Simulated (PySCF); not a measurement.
**B₂H₆O₂Si: NMR shifts at several levels of theory**

How much do the NMR shifts of B₂H₆O₂Si (`BOBO[SiH3]`) depend on the level of theory, and what does each level cost?

Programs: PySCF 2.14.0, with density-fitted response routines of our own. Each step states its level of theory. These are calculated values for one molecule in the gas phase, unless marked as measured. Atoms are numbered from 0 throughout.

## Step 1: The molecule as given

11 atoms, charge 0, multiplicity 1; geometry from: GFN2-xTB. The atoms were then displaced at random by about 0.01 Å, so the start is not that level's minimum.

Bonds of the start (Å): B0–O1 1.31, O1–B2 1.33, B2–O3 1.29, O3–Si4 1.63, B0–H5 1.15, B0–H6 1.20, B2–H7 1.18, Si4–H8 1.50, Si4–H9 1.46, Si4–H10 1.46.

## Step 2: Relaxing the molecule at PBE0-D3(BJ)/def2-SVP

Job settings and geometry (Å):

```
{"job": {"xc": "PBE0", "basis": "def2-SVP", "d3": "d3bj", "grid": 1, "shake": 0.01, "kind": "geom"}, "charge": 0, "multiplicity": 1}
B      2.291880     0.343020     0.189150
O      1.303150    -0.286390    -0.401560
B      0.237490    -0.874830    -0.933950
O     -0.955300    -0.587230    -0.523080
Si    -1.958170     0.265470     0.435710
H      2.764250    -0.071350     1.157150
H      2.661720     1.383860    -0.278850
H      0.417260    -1.674680    -1.779400
H     -1.280280     0.716940     1.689710
H     -3.039100    -0.667380     0.753730
H     -2.404790     1.426750    -0.324290
```

Run with:

```
> OMP_NUM_THREADS=1 python probes_run.py task.json out
```

This one command runs all jobs of the session in turn.

The program printed:

```text
step   0  E = -492.78509938  max force = 0.036124
step   1  E = -492.79292261  max force = 0.014292
step   2  E = -492.79343148  max force = 0.006271
step   3  E = -492.79359289  max force = 0.005451
step   4  E = -492.79373776  max force = 0.011244
step   5  E = -492.79391795  max force = 0.005070
step   6  E = -492.79407448  max force = 0.001885
step   7  E = -492.79411420  max force = 0.001447
step   8  E = -492.79412155  max force = 0.000422
optimisation converged
```

It took 24 s on 1 thread of Arm Neoverse V2, shared host; peak memory 0.43 GiB.

Step by step:

```csv
step,energy from step 0 (eV),largest force component (eV/Å)
0,0.0000,1.8576
1,-0.2129,0.7349
2,-0.2267,0.3225
3,-0.2311,0.2803
4,-0.2351,0.5782
5,-0.2400,0.2607
6,-0.2442,0.0969
7,-0.2453,0.0744
8,-0.2455,0.0217
```

Distances of close pairs at the start and the end, largest changes first:

```csv
bond,before (Å),after (Å),change (Å)
B2–O3,1.294,1.353,+0.059
B0–H5,1.154,1.212,+0.058
O3–Si4,1.629,1.676,+0.048
Si4–H10,1.458,1.490,+0.032
B2–H7,1.178,1.206,+0.029
Si4–H9,1.463,1.488,+0.025
O1–B2,1.329,1.350,+0.022
B0–O1,1.313,1.333,+0.021
```

The end geometry stands in the next job.

```csv
at the end point,value
point group (found at 0.08 Å tolerance),C1
"rotational constants (GHz, main isotopes)","8.702, 2.192, 1.817"
dipole moment (D),0.94
```

## Step 3: Nuclear shieldings: PBE0/pcSseg-2

Job settings and geometry (Å):

```
{"job": {"kind": "nmr", "xc": "PBE0", "basis": "pcSseg-2", "pop": false}, "charge": 0, "multiplicity": 1}
B      2.416348     1.100884     0.570371
O      1.399995     0.495918    -0.045323
B      0.394740    -0.140895    -0.683346
O     -0.897551     0.081846    -0.350540
Si    -1.719806     1.049753     0.743565
H      2.913652     0.578107     1.544178
H      2.808857     2.162899     0.139328
H      0.660848    -0.921161    -1.564161
H     -0.810581     1.511790     1.833448
H     -2.825613     0.235603     1.315748
H     -2.273375     2.225848     0.015955
```

Method: GIAO PBE0/pcSseg-2 NMR shielding, non-relativistic, gas phase.

The program printed:

```text
coarse grid: 9688 points
cycle   1  E = -492.9959670969  dE =  3.740e-01  |g| = 8.751e-01  |ddm| = 2.284e+00
cycle   2  E = -492.7590962040  dE =  2.369e-01  |g| = 1.420e+00  |ddm| = 1.126e+00
cycle   3  E = -493.1259446524  dE = -3.668e-01  |g| = 7.385e-02  |ddm| = 7.913e-01
cycle   4  E = -493.1270455391  dE = -1.101e-03  |g| = 2.777e-02  |ddm| = 7.704e-02
cycle   5  E = -493.1272145699  dE = -1.690e-04  |g| = 8.156e-03  |ddm| = 2.838e-02
cycle   6  E = -493.1272246869  dE = -1.012e-05  |g| = 3.304e-03  |ddm| = 4.938e-03
cycle   7  E = -493.1272265239  dE = -1.837e-06  |g| = 5.372e-04  |ddm| = 1.780e-03
final grid: 88992 points
cycle   8  E = -493.1315081275  dE = -7.940e-05  |g| = 6.062e-03  |ddm| = 5.267e-02
cycle   9  E = -493.1315012231  dE =  6.904e-06  |g| = 8.890e-03  |ddm| = 7.518e-03
cycle  10  E = -493.1315143550  dE = -1.313e-05  |g| = 5.654e-04  |ddm| = 4.076e-03
cycle  11  E = -493.1315144298  dE = -7.480e-08  |g| = 1.549e-04  |ddm| = 9.378e-04
cycle  12  E = -493.1315144330  dE = -3.274e-09  |g| = 1.085e-04  |ddm| = 1.574e-04
cycle  13  E = -493.1315144351  dE = -2.056e-09  |g| = 1.244e-05  |ddm| = 5.213e-05
cycle  14  E = -493.1315144351  dE = -2.638e-11  |g| = 1.662e-06  |ddm| = 9.138e-06
converged SCF energy = -493.1315144351

GIAO shielding tensors (ppm)
atom      isotropic    diamagn.    paramagn.     s11        s22        s33       span
  0 B       54.758     194.385    -139.627      3.545     56.232    104.497    100.952
  1 O       42.583     410.509    -367.926    -65.928     22.834    170.842    236.770
  2 B       78.378     194.712    -116.334     61.517     78.746     94.872     33.355
  3 O      219.375     395.575    -176.199    130.548    206.730    320.848    190.300
  4 Si     385.067     877.517    -492.449    341.506    361.514    452.182    110.675
  5 H       25.807      29.564      -3.757     25.202     25.763     26.455      1.253
  6 H       25.817      28.589      -2.772     25.190     25.748     26.512      1.322
  7 H       26.639      28.476      -1.837     23.754     26.185     29.978      6.225
  8 H       26.080      29.902      -3.822     22.878     25.488     29.874      6.996
  9 H       26.315      28.535      -2.220     23.476     24.664     30.805      7.329
 10 H       26.296      28.345      -2.049     23.468     24.518     30.902      7.434
```

Wall time 22 s (1 thread of Arm Neoverse V2, shared host); peak memory 1 GiB.

Shifts follow as δ = σ(reference) − σ, with reference shieldings (ppm) from runs at the same level and on the same kind of geometry: ¹H TMS 31.25, ²⁹Si TMS 341.3, ¹⁷O H2O 328.2, ¹¹B BF3·OEt2 99.1. The references are single molecules in the gas phase, so shifts against H2O, NH3, PH3, H3PO4 or CFCl3 are not on the usual liquid scales and can be off by tens of ppm. Atoms listed in one row are averaged.

| atoms | environment | σ (ppm) | δ (ppm) |
| --- | --- | --- | --- |
| H5, H6 | hydrogen on a boron bonded to O | 25.81 | 5.43 |
| H8, H9, H10 | hydrogen on a silicon bonded to O | 26.23 | 5.01 |
| H7 | hydrogen on a boron bonded to 2 O | 26.64 | 4.61 |
| B0 | boron bonded to O, 2 H | 54.8 | 44.3 |
| B2 | boron bonded to 2 O, H | 78.4 | 20.7 |
| O1 | oxygen bonded to 2 B | 42.6 | 285.6 |
| O3 | oxygen bonded to B, Si | 219.4 | 108.8 |
| Si4 | silicon bonded to O, 3 H | 385.1 | -43.8 |

## Step 4: Shielding tensors: mPW1PW91/pcSseg-2

Settings changed since step 3:

```diff
@@ -1,2 +1,2 @@
-{"job": {"kind": "nmr", "xc": "PBE0", "basis": "pcSseg-2", "pop": false}, "charge": 0, "multiplicity": 1}
+{"job": {"kind": "nmr", "xc": "mPW1PW91", "basis": "pcSseg-2", "pop": false}, "charge": 0, "multiplicity": 1}
 B      2.416348     1.100884     0.570371
```

Method: GIAO mPW1PW91/pcSseg-2 NMR shielding, non-relativistic, gas phase.

The program printed:

```text
coarse grid: 9688 points
cycle   1  E = -493.3085325065  dE =  3.759e-01  |g| = 8.999e-01  |ddm| = 2.259e+00
cycle   2  E = -493.0592308388  dE =  2.493e-01  |g| = 1.457e+00  |ddm| = 1.145e+00
cycle   3  E = -493.4449691455  dE = -3.857e-01  |g| = 7.597e-02  |ddm| = 8.109e-01
cycle   4  E = -493.4461467315  dE = -1.178e-03  |g| = 2.862e-02  |ddm| = 7.830e-02
cycle   5  E = -493.4463273709  dE = -1.806e-04  |g| = 8.209e-03  |ddm| = 2.911e-02
cycle   6  E = -493.4463374552  dE = -1.008e-05  |g| = 3.479e-03  |ddm| = 5.010e-03
cycle   7  E = -493.4463394797  dE = -2.024e-06  |g| = 5.662e-04  |ddm| = 1.817e-03
final grid: 88992 points
cycle   8  E = -493.4502947317  dE = -7.667e-05  |g| = 3.679e-03  |ddm| = 5.068e-02
cycle   9  E = -493.4502930072  dE =  1.725e-06  |g| = 5.013e-03  |ddm| = 5.393e-03
cycle  10  E = -493.4502971858  dE = -4.179e-06  |g| = 5.401e-04  |ddm| = 2.470e-03
cycle  11  E = -493.4502972472  dE = -6.143e-08  |g| = 1.697e-04  |ddm| = 7.906e-04
cycle  12  E = -493.4502972519  dE = -4.684e-09  |g| = 9.927e-05  |ddm| = 1.584e-04
cycle  13  E = -493.4502972536  dE = -1.732e-09  |g| = 1.164e-05  |ddm| = 5.232e-05
cycle  14  E = -493.4502972537  dE = -2.342e-11  |g| = 1.718e-06  |ddm| = 8.421e-06
converged SCF energy = -493.4502972537

GIAO shielding tensors (ppm)
atom      isotropic    diamagn.    paramagn.     s11        s22        s33       span
  0 B       55.150     194.401    -139.251      4.722     56.415    104.313     99.591
  1 O       44.974     410.830    -365.856    -61.348     24.603    171.666    233.014
  2 B       78.418     194.746    -116.328     61.693     78.860     94.702     33.010
  3 O      219.424     395.574    -176.150    130.436    207.625    320.211    189.775
  4 Si     384.146     877.642    -493.497    341.411    360.939    450.087    108.676
  5 H       25.897      29.611      -3.715     25.290     25.825     26.575      1.285
  6 H       25.906      28.645      -2.739     25.277     25.810     26.632      1.354
  7 H       26.716      28.493      -1.777     23.838     26.257     30.052      6.213
  8 H       26.170      30.010      -3.840     22.976     25.586     29.949      6.974
  9 H       26.401      28.616      -2.214     23.569     24.751     30.884      7.315
 10 H       26.381      28.426      -2.045     23.562     24.606     30.975      7.413
```

It took 23 s on 1 thread of Arm Neoverse V2, shared host; peak memory 1 GiB.

In short: δ B0 44.0, B2 20.7, O1 282.1, O3 107.7, H5 5.39, H8 4.98 ppm (means over like atoms).

## Step 5: Nuclear shieldings: WP04/pcSseg-2

Settings changed since step 4:

```diff
@@ -1,2 +1,2 @@
-{"job": {"kind": "nmr", "xc": "mPW1PW91", "basis": "pcSseg-2", "pop": false}, "charge": 0, "multiplicity": 1}
+{"job": {"kind": "nmr", "xc": "WP04", "basis": "pcSseg-2", "pop": false}, "charge": 0, "multiplicity": 1}
 B      2.416348     1.100884     0.570371
```

Level: GIAO WP04/pcSseg-2 NMR shielding, non-relativistic, gas phase.

The program printed:

```text
coarse grid: 9688 points
cycle   1  E = -500.9852808566  dE =  3.955e-01  |g| = 1.350e+00  |ddm| = 2.262e+00
cycle   2  E = -500.0548213071  dE =  9.305e-01  |g| = 2.503e+00  |ddm| = 1.925e+00
cycle   3  E = -501.2698117843  dE = -1.215e+00  |g| = 1.915e-01  |ddm| = 1.598e+00
cycle   4  E = -501.2776772510  dE = -7.865e-03  |g| = 7.118e-02  |ddm| = 2.108e-01
cycle   5  E = -501.2789745766  dE = -1.297e-03  |g| = 1.382e-02  |ddm| = 8.835e-02
cycle   6  E = -501.2790073246  dE = -3.275e-05  |g| = 5.987e-03  |ddm| = 1.380e-02
cycle   7  E = -501.2790128754  dE = -5.551e-06  |g| = 2.518e-03  |ddm| = 3.484e-03
final grid: 88992 points
cycle   8  E = -501.2867616548  dE = -1.395e-04  |g| = 5.643e-03  |ddm| = 7.081e-02
cycle   9  E = -501.2867515100  dE =  1.014e-05  |g| = 9.504e-03  |ddm| = 8.537e-03
cycle  10  E = -501.2867669610  dE = -1.545e-05  |g| = 1.106e-03  |ddm| = 4.346e-03
cycle  11  E = -501.2867671813  dE = -2.203e-07  |g| = 2.681e-04  |ddm| = 1.297e-03
cycle  12  E = -501.2867671941  dE = -1.278e-08  |g| = 1.161e-04  |ddm| = 3.070e-04
cycle  13  E = -501.2867671967  dE = -2.610e-09  |g| = 2.997e-05  |ddm| = 8.115e-05
cycle  14  E = -501.2867671969  dE = -1.452e-10  |g| = 6.078e-06  |ddm| = 2.031e-05
converged SCF energy = -501.2867671969

GIAO shielding tensors (ppm)
atom      isotropic    diamagn.    paramagn.     s11        s22        s33       span
  0 B       52.506     193.006    -140.500      6.795     53.295     97.427     90.632
  1 O       68.466     400.155    -331.689    -17.473     45.064    177.807    195.280
  2 B       73.922     193.443    -119.521     57.736     75.440     88.590     30.854
  3 O      217.786     397.341    -179.555    128.919    215.300    309.141    180.222
  4 Si     379.037     879.258    -500.221    345.259    361.707    430.144     84.885
  5 H       26.886      30.071      -3.186     26.240     26.622     27.795      1.556
  6 H       26.898      29.224      -2.326     26.228     26.610     27.856      1.628
  7 H       27.557      29.504      -1.947     24.756     27.148     30.766      6.010
  8 H       27.200      30.664      -3.464     24.054     26.673     30.874      6.820
  9 H       27.402      29.213      -1.811     24.642     25.743     31.821      7.178
 10 H       27.374      29.006      -1.632     24.661     25.615     31.846      7.184
```

Run time: 22 s. Hardware: 1 thread of Arm Neoverse V2, shared host; peak memory 1 GiB.

Key values: δ B0 41.7, B2 20.3, O1 245.6, O3 96.3, H5 4.72, H8 4.29 ppm (means over like atoms).

## Step 6: Nuclear shieldings: B97-2/pcSseg-2

Settings changed since step 5:

```diff
@@ -1,2 +1,2 @@
-{"job": {"kind": "nmr", "xc": "WP04", "basis": "pcSseg-2", "pop": false}, "charge": 0, "multiplicity": 1}
+{"job": {"kind": "nmr", "xc": "B97-2", "basis": "pcSseg-2", "pop": false}, "charge": 0, "multiplicity": 1}
 B      2.416348     1.100884     0.570371
```

Level: GIAO B97-2/pcSseg-2 NMR shielding, non-relativistic, gas phase.

The program printed:

```text
coarse grid: 9688 points
cycle   1  E = -493.2841852366  dE =  3.675e-01  |g| = 9.206e-01  |ddm| = 2.263e+00
cycle   2  E = -492.9914872287  dE =  2.927e-01  |g| = 1.533e+00  |ddm| = 1.224e+00
cycle   3  E = -493.4278636259  dE = -4.364e-01  |g| = 8.233e-02  |ddm| = 8.891e-01
cycle   4  E = -493.4293226607  dE = -1.459e-03  |g| = 3.166e-02  |ddm| = 8.944e-02
cycle   5  E = -493.4295604723  dE = -2.378e-04  |g| = 7.416e-03  |ddm| = 3.348e-02
cycle   6  E = -493.4295679533  dE = -7.481e-06  |g| = 4.232e-03  |ddm| = 5.553e-03
cycle   7  E = -493.4295709378  dE = -2.984e-06  |g| = 7.561e-04  |ddm| = 2.058e-03
final grid: 88992 points
cycle   8  E = -493.4359681252  dE = -1.037e-04  |g| = 4.638e-03  |ddm| = 4.927e-02
cycle   9  E = -493.4359668362  dE =  1.289e-06  |g| = 5.096e-03  |ddm| = 6.546e-03
cycle  10  E = -493.4359708547  dE = -4.018e-06  |g| = 1.361e-03  |ddm| = 2.940e-03
cycle  11  E = -493.4359711694  dE = -3.148e-07  |g| = 2.341e-04  |ddm| = 9.134e-04
cycle  12  E = -493.4359711777  dE = -8.317e-09  |g| = 1.308e-04  |ddm| = 2.049e-04
cycle  13  E = -493.4359711807  dE = -2.924e-09  |g| = 2.066e-05  |ddm| = 6.940e-05
cycle  14  E = -493.4359711808  dE = -8.447e-11  |g| = 2.072e-06  |ddm| = 2.109e-05
converged SCF energy = -493.4359711808

GIAO shielding tensors (ppm)
atom      isotropic    diamagn.    paramagn.     s11        s22        s33       span
  0 B       58.218     194.673    -136.455     10.851     59.274    104.529     93.678
  1 O       54.750     411.237    -356.487    -46.443     33.648    177.046    223.489
  2 B       80.329     195.038    -114.710     64.574     81.307     95.105     30.531
  3 O      222.735     395.944    -173.209    136.314    212.232    319.658    183.344
  4 Si     392.935     877.764    -484.829    351.865    370.819    456.120    104.254
  5 H       26.045      29.691      -3.646     25.401     25.946     26.787      1.386
  6 H       26.054      28.644      -2.589     25.388     25.933     26.843      1.456
  7 H       26.843      28.551      -1.708     23.946     26.382     30.200      6.253
  8 H       26.303      30.215      -3.912     23.110     25.725     30.074      6.964
  9 H       26.538      28.742      -2.204     23.708     24.890     31.017      7.309
 10 H       26.514      28.548      -2.034     23.700     24.744     31.099      7.399
```

Run time: 23 s. Hardware: 1 thread of Arm Neoverse V2, shared host; peak memory 1 GiB.

Key values: δ B0 41.9, B2 19.8, O1 271.5, O3 103.5, H5 5.31, H8 4.91 ppm (means over like atoms).

## Step 7: Nuclear shieldings: BHandHLYP/pcSseg-2

Settings changed since step 6:

```diff
@@ -1,2 +1,2 @@
-{"job": {"kind": "nmr", "xc": "B97-2", "basis": "pcSseg-2", "pop": false}, "charge": 0, "multiplicity": 1}
+{"job": {"kind": "nmr", "xc": "BHandHLYP", "basis": "pcSseg-2", "pop": false}, "charge": 0, "multiplicity": 1}
 B      2.416348     1.100884     0.570371
```

With the program's defaults for keys left out, this is: GIAO BHandHLYP/pcSseg-2 NMR shielding, non-relativistic, gas phase.

The program printed:

```text
coarse grid: 9688 points
cycle   1  E = -493.2805855785  dE =  3.932e-01  |g| = 8.339e-01  |ddm| = 2.234e+00
cycle   2  E = -493.2345281326  dE =  4.606e-02  |g| = 9.943e-01  |ddm| = 8.149e-01
cycle   3  E = -493.4041170664  dE = -1.696e-01  |g| = 4.911e-02  |ddm| = 4.754e-01
cycle   4  E = -493.4046494529  dE = -5.324e-04  |g| = 1.823e-02  |ddm| = 6.381e-02
cycle   5  E = -493.4047066849  dE = -5.723e-05  |g| = 6.172e-03  |ddm| = 1.432e-02
cycle   6  E = -493.4047130200  dE = -6.335e-06  |g| = 1.248e-03  |ddm| = 3.198e-03
final grid: 88992 points
cycle   7  E = -493.4084881663  dE = -3.213e-05  |g| = 2.376e-03  |ddm| = 3.159e-02
cycle   8  E = -493.4084879814  dE =  1.848e-07  |g| = 2.484e-03  |ddm| = 2.599e-03
cycle   9  E = -493.4084889697  dE = -9.883e-07  |g| = 3.268e-04  |ddm| = 1.012e-03
cycle  10  E = -493.4084889862  dE = -1.644e-08  |g| = 9.188e-05  |ddm| = 1.981e-04
cycle  11  E = -493.4084889875  dE = -1.301e-09  |g| = 3.161e-05  |ddm| = 6.543e-05
cycle  12  E = -493.4084889877  dE = -1.691e-10  |g| = 6.172e-06  |ddm| = 1.519e-05
converged SCF energy = -493.4084889877

GIAO shielding tensors (ppm)
atom      isotropic    diamagn.    paramagn.     s11        s22        s33       span
  0 B       59.093     192.005    -132.912     10.285     60.754    106.241     95.956
  1 O       64.938     413.288    -348.350    -37.614     43.585    188.842    226.457
  2 B       81.569     192.047    -110.478     65.437     82.389     96.880     31.443
  3 O      226.299     396.510    -170.212    136.613    221.299    320.983    184.369
  4 Si     394.347     875.978    -481.631    355.879    374.020    453.140     97.262
  5 H       26.264      29.546      -3.282     25.494     26.136     27.161      1.666
  6 H       26.276      28.612      -2.336     25.479     26.124     27.224      1.745
  7 H       27.060      28.489      -1.429     24.012     26.605     30.564      6.553
  8 H       26.577      29.976      -3.399     23.364     26.032     30.335      6.971
  9 H       26.759      28.653      -1.893     23.912     25.048     31.317      7.405
 10 H       26.754      28.472      -1.718     23.927     24.942     31.392      7.465
```

Wall time 21 s (1 thread of Arm Neoverse V2, shared host); peak memory 1 GiB.

Key values: δ B0 44.5, B2 22.0, O1 261.7, O3 100.3, H5 5.18, H8 4.75 ppm (means over like atoms).

## Step 8: Shielding tensors: CAM-B3LYP/pcSseg-2

Settings changed since step 7:

```diff
@@ -1,2 +1,2 @@
-{"job": {"kind": "nmr", "xc": "BHandHLYP", "basis": "pcSseg-2", "pop": false}, "charge": 0, "multiplicity": 1}
+{"job": {"kind": "nmr", "xc": "CAM-B3LYP", "basis": "pcSseg-2", "pop": false}, "charge": 0, "multiplicity": 1}
 B      2.416348     1.100884     0.570371
```

With the program's defaults for keys left out, this is: GIAO CAM-B3LYP/pcSseg-2 NMR shielding, non-relativistic, gas phase.

The program printed:

```text
coarse grid: 9688 points
cycle   1  E = -493.2760845093  dE =  4.121e-01  |g| = 9.313e-01  |ddm| = 2.240e+00
cycle   2  E = -493.1617170503  dE =  1.144e-01  |g| = 1.254e+00  |ddm| = 9.583e-01
cycle   3  E = -493.4263096736  dE = -2.646e-01  |g| = 5.099e-02  |ddm| = 5.814e-01
cycle   4  E = -493.4269032211  dE = -5.935e-04  |g| = 2.235e-02  |ddm| = 6.498e-02
cycle   5  E = -493.4269877881  dE = -8.457e-05  |g| = 8.250e-03  |ddm| = 1.803e-02
cycle   6  E = -493.4269986171  dE = -1.083e-05  |g| = 2.219e-03  |ddm| = 4.405e-03
cycle   7  E = -493.4269995702  dE = -9.531e-07  |g| = 3.706e-04  |ddm| = 1.802e-03
final grid: 88992 points
cycle   8  E = -493.4318101148  dE = -5.735e-05  |g| = 2.334e-03  |ddm| = 3.973e-02
cycle   9  E = -493.4318101047  dE =  1.019e-08  |g| = 2.218e-03  |ddm| = 3.080e-03
cycle  10  E = -493.4318108499  dE = -7.452e-07  |g| = 4.477e-04  |ddm| = 1.027e-03
cycle  11  E = -493.4318108797  dE = -2.978e-08  |g| = 1.046e-04  |ddm| = 2.732e-04
cycle  12  E = -493.4318108816  dE = -1.886e-09  |g| = 1.285e-05  |ddm| = 8.865e-05
cycle  13  E = -493.4318108816  dE = -4.741e-11  |g| = 4.346e-06  |ddm| = 1.709e-05
converged SCF energy = -493.4318108816

GIAO shielding tensors (ppm)
atom      isotropic    diamagn.    paramagn.     s11        s22        s33       span
  0 B       52.063     191.912    -139.849     -1.759     53.751    104.196    105.955
  1 O       44.603     407.882    -363.279    -66.573     24.938    175.445    242.018
  2 B       76.407     192.128    -115.721     58.704     76.326     94.190     35.486
  3 O      219.407     395.883    -176.476    129.968    207.913    320.340    190.371
  4 Si     376.880     876.627    -499.748    333.407    352.926    444.306    110.899
  5 H       25.953      29.478      -3.525     25.310     25.898     26.651      1.341
  6 H       25.963      28.720      -2.758     25.295     25.882     26.712      1.417
  7 H       26.772      28.720      -1.948     23.853     26.375     30.087      6.234
  8 H       26.262      29.553      -3.291     23.093     25.690     30.003      6.910
  9 H       26.470      28.446      -1.976     23.665     24.807     30.938      7.273
 10 H       26.464      28.274      -1.809     23.676     24.683     31.034      7.358
```

Run time: 31 s. Hardware: 1 thread of Arm Neoverse V2, shared host; peak memory 1.2 GiB.

This run: δ B0 45.8, B2 21.5, O1 285.2, O3 110.4, H5 5.38, H8 4.94 ppm (means over like atoms).

(Continued in part 2 of 2.)
